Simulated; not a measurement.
# N₂ on a two-dimensional sheet of SiGe of the honeycomb type: a line through an energy map, part 3 of 4

How does the energy of N₂ on a two-dimensional sheet of SiGe of the honeycomb type (8 atoms of substrate and one adsorbate in a 2 × 2 cell) vary with height of the N2 axis above the plane of Si1, at distance N9-N10 = 1.269 Å?

DFT PBE+D3(BJ), scalar-relativistic, plane waves, PAW.

### Step 9. Variant: occupations.method fermi_dirac, occupations.width 0.005, ecutwfc left out

Input file input.yaml:

```yaml
crystal:
  lattice:
    - [7.8413034533, -1.0e-10, 0.0]
    - [-3.9206517266, 6.7907679894, 0.0]
    - [0.0, 0.0, 18.5880094219]
  atoms:
    - { symbol: Si, position: [0.1666666667, 0.3333333333, 0.246826291] }
    - { symbol: Si, position: [0.1666666667, 0.8333333333, 0.246826291] }
    - { symbol: Si, position: [0.6666666667, 0.3333333333, 0.246826291] }
    - { symbol: Si, position: [0.6666666667, 0.8333333333, 0.246826291] }
    - { symbol: Ge, position: [0.3333333333, 0.1666666667, 0.2151924883] }
    - { symbol: Ge, position: [0.3333333333, 0.6666666667, 0.2151924883] }
    - { symbol: Ge, position: [0.8333333333, 0.1666666667, 0.2151924883] }
    - { symbol: Ge, position: [0.8333333333, 0.6666666667, 0.2151924883] }
    - { symbol: "N", position: [0.4190823307, 0.5, 0.3867014084] }
    - { symbol: "N", position: [0.5809176693, 0.5, 0.3867014084] }
kpoints:
  mp_grid: { grid: [6, 6, 1] }
hamiltonian:
  xc: pbe
  pseudopotentials: { kind: paw, paw: { folder: soft_1 } }
  dispersion: d3bj
scf:
  occupations: { method: fermi_dirac, width: 0.005 }
output:
  forces: true
  eigenvalues: true
efield:
  axis: 3
  dipole_correction: true
  ramp_width: 0.04
```

Started as:

```
$ dft run input.yaml --threads 1 --pin off --max-ram 3072MiB --backend cpu --events-out ev --progress --plain --runs-dir out
```

The log of the run:

```text
Warning: RAYON_NUM_THREADS=1 ignored (pool sized by the plan → 1); use --threads N
[... 10 set-up lines as earlier in the session ...]
Crystal: 10 atoms, lattice volume = 989.783 Å³
Basis set: ecut = 420 eV, 19293 PW (Γ), exchange–correlation on 108×108×250 points (8 copies of the dense FFT grid, shifted against one another)
Bands: 51, of which v1, the nominal top of the filled ones, is band 41 counted from 1 (40 counted from 0)
[... 2 set-up lines as earlier in the session ...]
k-points: 13 of 36 (time reversal used)
[... 9 set-up lines as earlier in the session ...]
SCF iter   1: F=—  HF=-20487.735115 eV  |F-HF|=—  |Δ(HF+E_count)|=         —  Δρ=2.11e-2  dr2=3.64e0  ethr=3.10e-3  p=-0.000 e·Å  D=-1.22e-7 V/Å  ΔV_dip=0.00 eV  dr2_dipole=1.22e-2  V_vac-E_F(+/−)=5.78/5.78 eV  ⟨swp⟩=10.7  Hψ=3307  notcnv=0  defer=1
efield: sawtooth ramp at fractional position 0.7809 (placed from the atoms, in the widest stretch of the axis that holds none; the zero of the levels goes with the place), width 0.0400; the density the first Hamiltonian is built on has a dipole p = -0.000 e·Å; the dipole correction subtracts the counter field D = -1.22e-7 V/Å, which shifts the + side's vacuum level by +0.00 eV against the − side's; the planar-averaged density in the ramp window peaks in size at 2.8e-7 e/Å³
preconditioner: auto → Resta (q_TF=auto, 1.801 Å⁻¹)  ε∞=2.0  [insulator: Δε(μ)=0.130 eV  Ē_g=7.438 eV  σ=0.005 eV  W_gap=1.00  n_scr=94 (ndim 8)  ℏωp=7.5 eV  f_vac=0.685  D(μ)=0.00/eV (n_scr^D=0)  ε∞_Penn≈2.0  vacuum switching on, ρ_ref=4.0e-3 e/Å³]
SCF iter   2: F=—  HF=-20486.887345 eV  |F-HF|=—  |Δ(HF+E_count)|=   8.48e-1  Δρ=1.04e-2  dr2=9.10e-1  ethr=3.10e-3  p=-0.108 e·Å  D=-1.98e-2 V/Å  ΔV_dip=0.37 eV  dr2_dipole=1.48e-2  V_vac-E_F(+/−)=5.46/5.09 eV  ⟨swp⟩=2.5  Hψ=1119  notcnv=0  defer=24
SCF iter   3: F=—  HF=-20486.861790 eV  |F-HF|=—  |Δ(HF+E_count)|=   2.56e-2  Δρ=4.76e-3  dr2=1.09e0  ethr=1.11e-3  p=0.146 e·Å  D=2.66e-2 V/Å  ΔV_dip=-0.50 eV  dr2_dipole=2.18e-1  V_vac-E_F(+/−)=4.57/5.06 eV  ⟨swp⟩=3.9  Hψ=1118  notcnv=0  defer=24
SCF iter   4: F=—  HF=-20486.671866 eV  |F-HF|=—  |Δ(HF+E_count)|=   1.90e-1  Δρ=9.91e-4  dr2=8.16e-3  ethr=1.11e-3  p=-0.084 e·Å  D=-1.53e-2 V/Å  ΔV_dip=0.29 eV  dr2_dipole=6.73e-5  V_vac-E_F(+/−)=4.90/4.62 eV  ⟨swp⟩=3.2  Hψ=1078  notcnv=0  defer=28
SCF iter   5: F=—  HF=-20486.673817 eV  |F-HF|=—  |Δ(HF+E_count)|=   1.95e-3  Δρ=2.53e-4  dr2=1.03e-3  ethr=9.95e-6  p=-0.084 e·Å  D=-1.53e-2 V/Å  ΔV_dip=0.29 eV  dr2_dipole=1.49e-5  V_vac-E_F(+/−)=4.87/4.58 eV  ⟨swp⟩=3.2  Hψ=1140  notcnv=0  defer=28
SCF iter   6: F=—  HF=-20486.674176 eV  |F-HF|=—  |Δ(HF+E_count)|=   3.59e-4  Δρ=1.19e-4  dr2=2.73e-4  ethr=1.26e-6  p=-0.084 e·Å  D=-1.53e-2 V/Å  ΔV_dip=0.28 eV  dr2_dipole=3.34e-7  V_vac-E_F(+/−)=4.85/4.57 eV  ⟨swp⟩=2.9  Hψ=1042  notcnv=0  defer=28
SCF iter   7: F=—  HF=-20486.674182 eV  |F-HF|=—  |Δ(HF+E_count)|=   6.57e-6  Δρ=3.29e-5  dr2=2.73e-5  ethr=3.33e-7  p=-0.083 e·Å  D=-1.53e-2 V/Å  ΔV_dip=0.28 eV  dr2_dipole=1.42e-7  V_vac-E_F(+/−)=4.85/4.56 eV  ⟨swp⟩=2.6  Hψ=948  notcnv=0  defer=28
SCF iter   8: F=—  HF=-20486.674251 eV  |F-HF|=—  |Δ(HF+E_count)|=   6.84e-5  Δρ=1.46e-5  dr2=3.55e-6  ethr=3.33e-8  p=-0.084 e·Å  D=-1.53e-2 V/Å  ΔV_dip=0.28 eV  dr2_dipole=3.75e-9  V_vac-E_F(+/−)=4.84/4.56 eV  ⟨swp⟩=2.0  Hψ=858  notcnv=0  defer=28
SCF iter   9: F=—  HF=-20486.674251 eV  |F-HF|=—  |Δ(HF+E_count)|=   2.36e-7  Δρ=4.48e-6  dr2=1.72e-7  ethr=4.33e-9  p=-0.084 e·Å  D=-1.53e-2 V/Å  ΔV_dip=0.28 eV  dr2_dipole=2.80e-9  V_vac-E_F(+/−)=4.84/4.56 eV  ⟨swp⟩=2.0  Hψ=839  notcnv=0  defer=28
SCF iter  10: F=-20486.674251 eV  HF=-20486.674251 eV  |F-HF|=2.49e-8  |Δ(HF+E_count)|=   1.78e-7  Δρ=1.22e-6  dr2=3.48e-8  ethr=1.22e-10  p=-0.084 e·Å  D=-1.53e-2 V/Å  ΔV_dip=0.28 eV  dr2_dipole=7.31e-11  V_vac-E_F(+/−)=4.84/4.56 eV  ⟨swp⟩=16.6  Hψ=3425  notcnv=0
SCF 1 converged in 10 iterations: F = -20486.674251 eV  dr2 = 3.48e-8
SCF converged after 10 iterations
Free energy (F): -20486.674251 eV
Harris-Foulkes:  -20486.674251 eV  (|F-HF|=2.49e-8)
Internal energy: -20486.674243 eV  (E = F + TS)
E sigma→0 (E₀):  -20486.674247 eV
Entropy (-TS):   -0.000008 eV (-0.001 meV/atom)
Fermi energy:    -2.428391 eV
Dipole field:    D = -0.015322 V/Å  (p = -0.083810 e·Å, saw-weighted, corrected)
Work function:   Φ+ = 4.8429 eV   Φ− = 4.5581 eV
Levels:          The Fermi level and band energies are counted from a zero that moves with the ramp; work functions are not
--- Per-component energies (eV) ---
  E_band       = -1420.497196
  E_kinetic    = 760.243665
  E_local      = -34119.836048  (includes V_loc(G=0)·N_el)
  E_nonlocal   = 1031.305109
  E_hartree    = 16347.204139
  E_xc         = -618.748043
  E_vxc        = -584.123055  (∫ρ·V_xc dr)
  E_paw        = -10347.435477  (= ΣΔE_a)
  E_vpaw       = -1201.119721  (= ΣTr[D̂ρ^β])
  E_aug_tail   = 0.001795  (compensation charges beyond the density's cutoff)
  E_efield     = 0.000642  (sawtooth field / dipole correction)
  E_vefield    = -1.368821  (∫n·V_field dr)
  E_ewald      = 6462.165821
  E_disp       = -1.575844  (pairwise vdW)
  E_smearing   = -0.000008  (= −TS)
  E_closure    = 0.000000  (closes the sum)
  Σ components = -20486.674251   (vs F -20486.674251, Δ=0.00e0)
--- Forces (eV/Å), atoms counted from 1 ---
  atom   1  Si     0.03371876     0.00937067    -0.00414346
  atom   2  Si     0.00000000     0.07108215    -0.00607108
  atom   3  Si    -0.03371876     0.00937067    -0.00414346
  atom   4  Si     0.00000000     0.11455161    -0.08793815
  atom   5  Ge    -0.00000000    -0.05676918    -0.07554659
  atom   6  Ge    -0.00256771    -0.01600151    -0.03815743
  atom   7  Ge    -0.00000000    -0.05912271    -0.01090519
  atom   8  Ge     0.00256771    -0.01600151    -0.03815743
  atom   9  N     12.29092007    -0.02824532     0.13251985
  atom  10  N    -12.29092007    -0.02824532     0.13251985
  max |Σ_I F_I| component: 2.31e-5 eV/Å
--- Band table (eV; the first three rows and the last of 13) ---
  k-point 0: bands = ["-26.7868", "-26.7830", "-26.7745", "-26.7622", "-26.7602", "-26.7595", "-26.7587", "-26.7508", "-26.7503", "-26.7341", "-26.7161", "-26.7150", "-26.7133", "-26.7121", "-26.7119", "-26.7092", "-26.7036", "-26.7027", "-26.6700", "-26.6682", "-23.1962", "-13.6830", "-12.1957", "-11.5731", "-11.5570", "-11.5097", "-9.6632", "-9.6066", "-9.6003", "-7.9739", "-7.9302", "-7.6081", "-5.4604", "-4.7022", "-4.6889", "-4.6819", "-3.5268", "-3.4585", "-3.4101", "-3.1824", "-3.1705", "-1.9285", "-1.7011", "-1.5488", "-1.1497", "-1.1052", "-0.9232", "-0.8959", "-0.8413", "-0.8300", "0.2851"]
  k-point 1: bands = ["-26.7867", "-26.7830", "-26.7746", "-26.7621", "-26.7602", "-26.7595", "-26.7587", "-26.7508", "-26.7504", "-26.7340", "-26.7161", "-26.7150", "-26.7129", "-26.7121", "-26.7117", "-26.7092", "-26.7037", "-26.7033", "-26.6702", "-26.6683", "-23.1962", "-13.6039", "-12.1987", "-11.9003", "-11.5956", "-11.5437", "-9.5134", "-9.4794", "-9.1705", "-7.9772", "-7.9241", "-7.6066", "-5.4602", "-5.0804", "-5.0558", "-4.6252", "-3.9070", "-3.6862", "-3.4949", "-3.3997", "-3.3395", "-1.8623", "-1.5749", "-1.3402", "-1.0715", "-0.8289", "-0.7503", "-0.4712", "-0.3527", "-0.3377", "0.3280"]
  k-point 2: bands = ["-26.7864", "-26.7829", "-26.7747", "-26.7620", "-26.7601", "-26.7594", "-26.7587", "-26.7509", "-26.7506", "-26.7337", "-26.7162", "-26.7149", "-26.7121", "-26.7119", "-26.7113", "-26.7092", "-26.7046", "-26.7041", "-26.6705", "-26.6684", "-23.1962", "-13.3685", "-12.4706", "-12.2053", "-11.6645", "-11.6040", "-9.2443", "-9.2193", "-8.2928", "-7.9554", "-7.8582", "-7.5973", "-5.8174", "-5.7010", "-5.6530", "-4.6921", "-4.4186", "-4.1481", "-3.7045", "-3.5044", "-3.4084", "-1.7192", "-1.3653", "-1.0510", "-0.9496", "-0.7501", "-0.2520", "-0.1947", "0.3698", "0.9235", "0.9350"]
  k-point 12: bands = ["-26.7848", "-26.7845", "-26.7744", "-26.7610", "-26.7604", "-26.7597", "-26.7593", "-26.7508", "-26.7504", "-26.7337", "-26.7144", "-26.7138", "-26.7134", "-26.7128", "-26.7116", "-26.7102", "-26.7044", "-26.7036", "-26.6704", "-26.6687", "-23.1962", "-13.1417", "-12.6953", "-12.2820", "-12.0845", "-11.1829", "-9.7027", "-8.3630", "-8.0546", "-7.9269", "-7.6415", "-7.5485", "-6.4704", "-6.2740", "-5.3559", "-4.6994", "-4.6017", "-4.3062", "-4.1544", "-3.9109", "-2.9041", "-1.9639", "-1.2920", "-1.1031", "-0.5701", "-0.2612", "0.1370", "0.2030", "0.4167", "1.0927", "1.6370"]
```

Wall time 47 s (1 thread of Arm Neoverse V2, shared host); peak memory 1 GiB.

```tsv
run	ending	energy change	gap (eV)	force (eV/Å)	cycles	time
step 8	converged	0	0.07	12.30	9	63 s
variant	converged	0.0 meV/atom (σ→0)	0.07	12.29	10	47 s
```

Changing the smearing hardly moves the energy: 0.0 meV/atom.

### Step 10. Point (1.269 Å, 3.00 Å)

Input file input.yaml:

```yaml
crystal:
  lattice:
    - [7.8413034533, -1.0e-10, 0.0]
    - [-3.9206517266, 6.7907679894, 0.0]
    - [0.0, 0.0, 18.5880094219]
  atoms:
    - { symbol: Si, position: [0.1666666667, 0.3333333333, 0.246826291] }
    - { symbol: Si, position: [0.1666666667, 0.8333333333, 0.246826291] }
    - { symbol: Si, position: [0.6666666667, 0.3333333333, 0.246826291] }
    - { symbol: Si, position: [0.6666666667, 0.8333333333, 0.246826291] }
    - { symbol: Ge, position: [0.3333333333, 0.1666666667, 0.2151924883] }
    - { symbol: Ge, position: [0.3333333333, 0.6666666667, 0.2151924883] }
    - { symbol: Ge, position: [0.8333333333, 0.1666666667, 0.2151924883] }
    - { symbol: Ge, position: [0.8333333333, 0.6666666667, 0.2151924883] }
    - { symbol: "N", position: [0.4190823307, 0.5, 0.4082206572] }
    - { symbol: "N", position: [0.5809176693, 0.5, 0.4082206572] }
basis:
  ecutwfc: 420
kpoints:
  mp_grid: { grid: [6, 6, 1] }
hamiltonian:
  xc: pbe
  pseudopotentials: { kind: paw, paw: { folder: soft_1 } }
  dispersion: d3bj
scf:
  occupations: { method: gaussian, width: 0.1 }
output:
  forces: true
  eigenvalues: true
efield:
  axis: 3
  dipole_correction: true
  ramp_width: 0.04
```

Started as:

```
$ dft run input.yaml --threads 1 --pin off --max-ram 3072MiB --backend cpu --events-out ev --progress --plain --runs-dir out
```

The log of the run:

```text
Warning: RAYON_NUM_THREADS=1 ignored (pool sized by the plan → 1); use --threads N
[... 10 set-up lines as earlier in the session ...]
Crystal: 10 atoms, lattice volume = 989.783 Å³
Basis set: ecut = 420 eV, 19293 PW (Γ), exchange–correlation on 108×108×250 points (8 copies of the dense FFT grid, shifted against one another)
Bands: 51, of which v1, the nominal top of the filled ones, is band 41 counted from 1 (40 counted from 0)
[... 2 set-up lines as earlier in the session ...]
k-points: 13 of 36 (time reversal used)
[... 9 set-up lines as earlier in the session ...]
SCF iter   1: F=—  HF=-20487.777785 eV  |F-HF|=—  |Δ(HF+E_count)|=         —  Δρ=2.10e-2  dr2=3.57e0  ethr=3.10e-3  p=-0.000 e·Å  D=-8.82e-7 V/Å  ΔV_dip=0.00 eV  dr2_dipole=6.11e-3  V_vac-E_F(+/−)=5.72/5.72 eV  ⟨swp⟩=15.3  Hψ=3622  notcnv=0  defer=2
efield: sawtooth ramp at fractional position 0.7917 (placed from the atoms, in the widest stretch of the axis that holds none; the zero of the levels goes with the place), width 0.0400; the density the first Hamiltonian is built on has a dipole p = -0.000 e·Å; the dipole correction subtracts the counter field D = -8.82e-7 V/Å, which shifts the + side's vacuum level by +0.00 eV against the − side's; the planar-averaged density in the ramp window peaks in size at 4.4e-7 e/Å³
preconditioner: auto → LDOS  [metal: Δε(μ)=0.077 eV  Ē_g=7.420 eV  σ=0.100 eV  W_gap=0.42  n_scr=94 (ndim 8)  ℏωp=7.5 eV  f_vac=0.678  D(μ)=1.08/eV (n_scr^D=2)  β→1.0]
SCF iter   2: F=—  HF=-20486.955805 eV  |F-HF|=—  |Δ(HF+E_count)|=   8.22e-1  Δρ=6.80e-3  dr2=6.84e-1  ethr=3.10e-3  p=-0.101 e·Å  D=-1.85e-2 V/Å  ΔV_dip=0.34 eV  dr2_dipole=1.91e-2  V_vac-E_F(+/−)=4.47/4.13 eV  ⟨swp⟩=3.2  Hψ=1249  notcnv=0  defer=27
SCF iter   3: F=—  HF=-20486.755607 eV  |F-HF|=—  |Δ(HF+E_count)|=   2.00e-1  Δρ=2.23e-3  dr2=1.57e-1  ethr=8.34e-4  p=-0.015 e·Å  D=-2.72e-3 V/Å  ΔV_dip=0.05 eV  dr2_dipole=2.19e-2  V_vac-E_F(+/−)=4.75/4.70 eV  ⟨swp⟩=3.3  Hψ=1128  notcnv=0  defer=27
SCF iter   4: F=—  HF=-20486.726920 eV  |F-HF|=—  |Δ(HF+E_count)|=   2.87e-2  Δρ=5.50e-4  dr2=8.98e-3  ethr=1.92e-4  p=-0.095 e·Å  D=-1.73e-2 V/Å  ΔV_dip=0.32 eV  dr2_dipole=1.29e-3  V_vac-E_F(+/−)=4.83/4.51 eV  ⟨swp⟩=2.5  Hψ=949  notcnv=0  defer=35
SCF iter   5: F=—  HF=-20486.724707 eV  |F-HF|=—  |Δ(HF+E_count)|=   2.21e-3  Δρ=1.18e-4  dr2=2.56e-4  ethr=1.10e-5  p=-0.076 e·Å  D=-1.39e-2 V/Å  ΔV_dip=0.26 eV  dr2_dipole=1.74e-5  V_vac-E_F(+/−)=4.78/4.53 eV  ⟨swp⟩=2.0  Hψ=843  notcnv=0  defer=35
SCF iter   6: F=—  HF=-20486.724698 eV  |F-HF|=—  |Δ(HF+E_count)|=   8.58e-6  Δρ=3.80e-5  dr2=1.47e-5  ethr=3.12e-7  p=-0.074 e·Å  D=-1.36e-2 V/Å  ΔV_dip=0.25 eV  dr2_dipole=6.38e-7  V_vac-E_F(+/−)=4.77/4.52 eV  ⟨swp⟩=2.0  Hψ=887  notcnv=0  defer=35
SCF iter   7: F=—  HF=-20486.724669 eV  |F-HF|=—  |Δ(HF+E_count)|=   2.95e-5  Δρ=9.48e-6  dr2=1.58e-6  ethr=1.79e-8  p=-0.074 e·Å  D=-1.35e-2 V/Å  ΔV_dip=0.25 eV  dr2_dipole=2.21e-9  V_vac-E_F(+/−)=4.77/4.52 eV  ⟨swp⟩=2.0  Hψ=1160  notcnv=0  defer=35
SCF iter   8: F=—  HF=-20486.724669 eV  |F-HF|=—  |Δ(HF+E_count)|=   5.46e-7  Δρ=3.01e-6  dr2=2.28e-7  ethr=1.93e-9  p=-0.074 e·Å  D=-1.35e-2 V/Å  ΔV_dip=0.25 eV  dr2_dipole=7.87e-11  V_vac-E_F(+/−)=4.77/4.52 eV  ⟨swp⟩=2.0  Hψ=1160  notcnv=0  defer=35
SCF iter   9: F=-20486.724669 eV  HF=-20486.724669 eV  |F-HF|=2.82e-8  |Δ(HF+E_count)|=   5.78e-8  Δρ=8.37e-7  dr2=8.98e-9  ethr=1.22e-10  p=-0.074 e·Å  D=-1.35e-2 V/Å  ΔV_dip=0.25 eV  dr2_dipole=4.85e-12  V_vac-E_F(+/−)=4.77/4.52 eV  ⟨swp⟩=17.0  Hψ=3507  notcnv=0
SCF 1 converged in 9 iterations: F = -20486.724669 eV  dr2 = 8.98e-9
SCF converged after 9 iterations
Free energy (F): -20486.724669 eV
Harris-Foulkes:  -20486.724669 eV  (|F-HF|=2.82e-8)
Internal energy: -20486.718675 eV  (E = F + TS)
E sigma→0 (E₀):  -20486.721672 eV
Entropy (-TS):   -0.005994 eV (-0.599 meV/atom)
Fermi energy:    -2.380779 eV
Dipole field:    D = -0.013502 V/Å  (p = -0.073853 e·Å, saw-weighted, corrected)
Work function:   Φ+ = 4.7705 eV   Φ− = 4.5195 eV
Levels:          The Fermi level and band energies are counted from a zero that moves with the ramp; work functions are not
--- Per-component energies (eV) ---
  E_band       = -1419.506092
  E_kinetic    = 759.160205
  E_local      = -33490.023533  (includes V_loc(G=0)·N_el)
  E_nonlocal   = 1031.236034
  E_hartree    = 16033.032604
  E_xc         = -618.315597
  E_vxc        = -583.522646  (∫ρ·V_xc dr)
  E_paw        = -10347.367158  (= ΣΔE_a)
  E_vpaw       = -1201.039368  (= ΣTr[D̂ρ^β])
  E_aug_tail   = 0.001798  (compensation charges beyond the density's cutoff)
  E_efield     = 0.000499  (sawtooth field / dipole correction)
  E_vefield    = -1.373748  (∫n·V_field dr)
  E_ewald      = 6147.092458
  E_disp       = -1.535985  (pairwise vdW)
  E_smearing   = -0.005994  (= −TS)
  E_closure    = 0.000000  (closes the sum)
  Σ components = -20486.724669   (vs F -20486.724669, Δ=0.00e0)
--- Forces (eV/Å), atoms counted from 1 ---
  atom   1  Si     0.02106065    -0.00022821     0.01883241
  atom   2  Si     0.00000000     0.02351563     0.00598987
  atom   3  Si    -0.02106065    -0.00022821     0.01883241
  atom   4  Si     0.00000000     0.03189601    -0.03100397
  atom   5  Ge    -0.00000000    -0.00731028    -0.02591304
  atom   6  Ge     0.00731349    -0.00175822    -0.00052923
  atom   7  Ge    -0.00000000    -0.02091020     0.00334804
  atom   8  Ge    -0.00731349    -0.00175822    -0.00052923
  atom   9  N     12.77031437    -0.01161243     0.00549364
  atom  10  N    -12.77031437    -0.01161243     0.00549364
  max |Σ_I F_I| component: 1.46e-5 eV/Å
--- Band table (eV; the first three rows and the last of 13) ---
  k-point 0: bands = ["-26.7538", "-26.7497", "-26.7462", "-26.7298", "-26.7278", "-26.7270", "-26.7258", "-26.7256", "-26.7227", "-26.7223", "-26.7034", "-26.7029", "-26.6846", "-26.6839", "-26.6829", "-26.6794", "-26.6770", "-26.6736", "-26.6588", "-26.6583", "-23.2903", "-13.6534", "-12.1978", "-11.5430", "-11.5361", "-11.5302", "-9.5965", "-9.5777", "-9.5760", "-8.0099", "-7.9801", "-7.6678", "-5.5456", "-4.6693", "-4.6636", "-4.6621", "-3.4798", "-3.4375", "-3.4243", "-3.1509", "-3.1480", "-1.8070", "-1.6807", "-1.6149", "-1.2076", "-1.0799", "-1.0495", "-0.8987", "-0.8937", "-0.8694", "0.2237"]
  k-point 1: bands = ["-26.7536", "-26.7496", "-26.7463", "-26.7296", "-26.7278", "-26.7269", "-26.7257", "-26.7256", "-26.7228", "-26.7225", "-26.7034", "-26.7029", "-26.6846", "-26.6836", "-26.6824", "-26.6792", "-26.6772", "-26.6742", "-26.6591", "-26.6584", "-23.2903", "-13.5742", "-12.1985", "-11.8695", "-11.5746", "-11.5668", "-9.4654", "-9.4546", "-9.1183", "-8.0100", "-7.9791", "-7.6670", "-5.5346", "-5.0528", "-5.0456", "-4.5955", "-3.8885", "-3.7007", "-3.4474", "-3.3970", "-3.3090", "-1.7345", "-1.5722", "-1.3631", "-1.1843", "-1.0319", "-0.7369", "-0.4448", "-0.3401", "-0.3346", "0.2678"]
  k-point 2: bands = ["-26.7530", "-26.7495", "-26.7467", "-26.7292", "-26.7277", "-26.7267", "-26.7257", "-26.7257", "-26.7230", "-26.7227", "-26.7035", "-26.7029", "-26.6846", "-26.6831", "-26.6809", "-26.6788", "-26.6776", "-26.6756", "-26.6596", "-26.6587", "-23.2903", "-13.3385", "-12.4400", "-12.2000", "-11.6426", "-11.6324", "-9.2010", "-9.1934", "-8.1848", "-7.9929", "-7.9467", "-7.6614", "-5.8337", "-5.6750", "-5.6621", "-4.7141", "-4.3884", "-4.1899", "-3.6719", "-3.4617", "-3.4090", "-1.5811", "-1.3615", "-1.1772", "-0.9634", "-0.9357", "-0.2476", "-0.1677", "0.3244", "0.9419", "0.9449"]
  k-point 12: bands = ["-26.7517", "-26.7511", "-26.7462", "-26.7284", "-26.7276", "-26.7270", "-26.7267", "-26.7255", "-26.7228", "-26.7226", "-26.7034", "-26.7030", "-26.6833", "-26.6825", "-26.6816", "-26.6808", "-26.6767", "-26.6756", "-26.6596", "-26.6592", "-23.2903", "-13.1073", "-12.6566", "-12.2410", "-12.1568", "-11.1549", "-9.6759", "-8.3222", "-8.0341", "-7.9786", "-7.6737", "-7.5730", "-6.4567", "-6.2717", "-5.3404", "-4.7070", "-4.5938", "-4.3333", "-4.1292", "-3.9435", "-2.8931", "-1.8999", "-1.2740", "-1.1879", "-0.6095", "-0.3338", "0.1142", "0.1882", "0.3943", "1.1039", "1.6490"]
```

It took 45 s on 1 thread of Arm Neoverse V2, shared host; peak memory 1 GiB.

This gives work function 4.77 eV (top face), 4.52 eV (bottom face); gap on the mesh 0.04 eV, too small against the smearing to count; dipole along +c -0.074 e·Å per cell.

(Continued in part 4 of 4.)
